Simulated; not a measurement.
# A bilayer of two SnO sheets of the puckered type, the upper one turned by 180 degrees about the normal: a line through a two-coordinate scan, part 2 of 4

Aim: follow the energy of a bilayer of two SnO sheets of the puckered type, the upper one turned by 180 degrees about the normal (8 atoms in the cell) along one coordinate, slide of the upper layer along the first cell vector, from Sn6 above Sn1, with the other held at slide of the upper layer along the second cell vector, from Sn6 above Sn1 = 0.500.

DFT PBE+D3(BJ), scalar-relativistic, plane waves, PAW. Earlier steps stand in the parts before.

## (5) The run at (2/6, 3/6) of the map's two axes

input.yaml reads:

```yaml
crystal:
  lattice:
    - [3.9330717442, 0.0, 0.0]
    - [0.0, 3.377583, 0.0]
    - [0.0, 0.0, 22.829212612]
  atoms:
    - { symbol: Sn, position: [0.1286298815, 0.25, 0.3138277748] }
    - { symbol: Sn, position: [0.6286298815, 0.75, 0.1971158654] }
    - { symbol: O, position: [0.4313701185, 0.75, 0.2846541034] }
    - { symbol: O, position: [-0.0686298815, 0.25, 0.2261102372] }
    - { symbol: Sn, position: [0.9619632148, 1.25, 0.5726274682] }
    - { symbol: Sn, position: [0.4619632148, 0.75, 0.4559143172] }
    - { symbol: O, position: [0.6592229778, 0.75, 0.54363844] }
    - { symbol: O, position: [1.1592229778, 1.25, 0.4850848021] }
basis:
  ecutwfc: 420
kpoints:
  mp_grid: { grid: [7, 8, 1] }
hamiltonian:
  xc: pbe
  dispersion: d3bj
scf:
  occupations: { method: gaussian, width: 0.05 }
output:
  forces: true
  eigenvalues: true
relax:
  adjacent_minimum: "off"
  f_tol: 0.003
  max_steps: 20
  constraints: [{ site: 1 }, { sites: [0, 2, 3, 4, 5, 6, 7], fix: xy }]
efield:
  axis: 3
  dipole_correction: true
  ramp_width: 0.04
```

Command:

```sh
> dft run input.yaml --threads 2 --pin off --max-ram 6144MiB --backend cpu --events-out ev --progress --plain --runs-dir out
```

What it wrote:

```text
[... 67 lines left out ...]
SCF 4 converged in 2 iterations: F = -26367.575522 eV  dr2 = 2.72e-9
relax step   4: F+E_penalty+E_count = -26367.57552191 eV  Δ(F+E_penalty+E_count) = -6.439e-10 eV  max|allowed force component| = 9.004e-4 eV/Å  Δτ_max = 0.0000 Å  (2 SCF iters, accepted)
SCF converged after 2 iterations
Free energy (F): -26367.575522 eV
Harris-Foulkes:  -26367.575522 eV  (|F-HF|=4.55e-10)
Internal energy: -26367.575522 eV  (E = F + TS)
E sigma→0 (E₀):  -26367.575522 eV
Fermi energy:    2.311168 eV
Dipole field:    D = 0.000004 V/Å  (p = 0.000006 e·Å, saw-weighted, corrected)
Work function:   Φ+ = 4.1052 eV   Φ− = 4.1053 eV
Levels:          The Fermi level and band energies are counted from a zero that moves with the ramp; work functions are not
--- Per-component energies (eV) ---
  E_band       = -962.030973
  E_kinetic    = 1442.346545
  E_local      = -49891.242073  (includes V_loc(G=0)·N_el)
  E_nonlocal   = 63.342193
  E_hartree    = 24870.408554
  E_xc         = -1824.664826
  E_vxc        = -758.955817  (∫ρ·V_xc dr)
  E_paw        = -17174.301282  (= ΣΔE_a)
  E_vpaw       = -1558.344788  (= ΣTr[D̂ρ^β])
  E_aug_tail   = 0.009631  (compensation charges beyond the density's cutoff)
  E_efield     = 0.000000  (sawtooth field / dipole correction)
  E_vefield    = 0.000003  (∫n·V_field dr)
  E_ewald      = 16147.950891
  E_disp       = -1.425154  (pairwise vdW)
  E_smearing   = -0.000000  (= −TS)
  E_closure    = 0.000000  (closes the sum)
  Σ components = -26367.575522   (vs F -26367.575522, Δ=0.00e0)
--- Forces (eV/Å), atoms counted from 1 ---
  atom   1  Sn    -0.01391561    -0.00000000    -0.00090040
  atom   2  Sn    -0.00327231    -0.00000000    -0.00071319
  atom   3  O     -0.02959862     0.00000000     0.00038858
  atom   4  O      0.00125979     0.00000000     0.00027330
  atom   5  Sn     0.00322635     0.00000000     0.00035717
  atom   6  Sn     0.01389448     0.00000000     0.00086615
  atom   7  O     -0.00116009    -0.00000000    -0.00006882
  atom   8  O      0.02956512    -0.00000000    -0.00021260
  max |Σ_I F_I| component: 9.81e-6 eV/Å
--- Band table (eV; the first three rows and the last of 20) ---
  k-point 0: bands = ["-19.5471", "-19.5466", "-19.2442", "-19.2418", "-19.1732", "-19.1695", "-19.1484", "-19.1467", "-19.0990", "-19.0989", "-19.0862", "-19.0817", "-19.0563", "-19.0538", "-19.0535", "-19.0440", "-18.9953", "-18.9951", "-18.9839", "-18.9822", "-17.1874", "-17.1816", "-15.3792", "-15.3627", "-6.1360", "-5.8145", "-3.7243", "-2.8626", "-2.6578", "-2.6543", "-2.2862", "-2.2716", "-2.1716", "-1.9735", "-0.9873", "-0.9763", "-0.4102", "-0.2676", "0.5228", "1.2262", "4.5145", "4.6830", "4.6943", "5.7850", "6.0676", "6.6809", "6.7219", "6.7563"]
[... 3 lines left out ...]
--- Relaxed structure (4 steps of the walk, 4 accepted, 0 SCFs on fresh bases) ---
  F+E_penalty+E_count = -26367.57552191 eV   max|allowed force component| = 9.004e-4 eV/Å
  atoms:
    - { symbol: Sn, position: [0.12862988149999996, 0.24999999999999997, 0.3138695948273016] }
    - { symbol: Sn, position: [0.6286298814999999, 0.75, 0.1971158654] }
    - { symbol: O, position: [0.43137011849999995, 0.75, 0.2845389443144065] }
    - { symbol: O, position: [-0.06862988149999999, 0.24999999999999997, 0.22621030381237622] }
    - { symbol: Sn, position: [0.9619632147999999, 1.2499999999999998, 0.5716352955600362] }
    - { symbol: Sn, position: [0.4619632147999999, 0.75, 0.45488067531656934] }
    - { symbol: O, position: [0.6592229777999999, 0.75, 0.5425397485735866] }
    - { symbol: O, position: [1.1592229777999998, 1.2499999999999998, 0.4842113348882782] }
```

It took 23 s on 2 threads of Intel Xeon 6975P-C (Granite Rapids), shared host; peak memory 0.69 GiB.

The relaxation lowered the energy by 0.000 eV over 4 steps; the largest move was 0.03 Å.

From the log: gap on the mesh 2.17 eV; ionisation potential 5.19 eV; electron affinity 3.02 eV.

(Continued in part 3 of 4.)
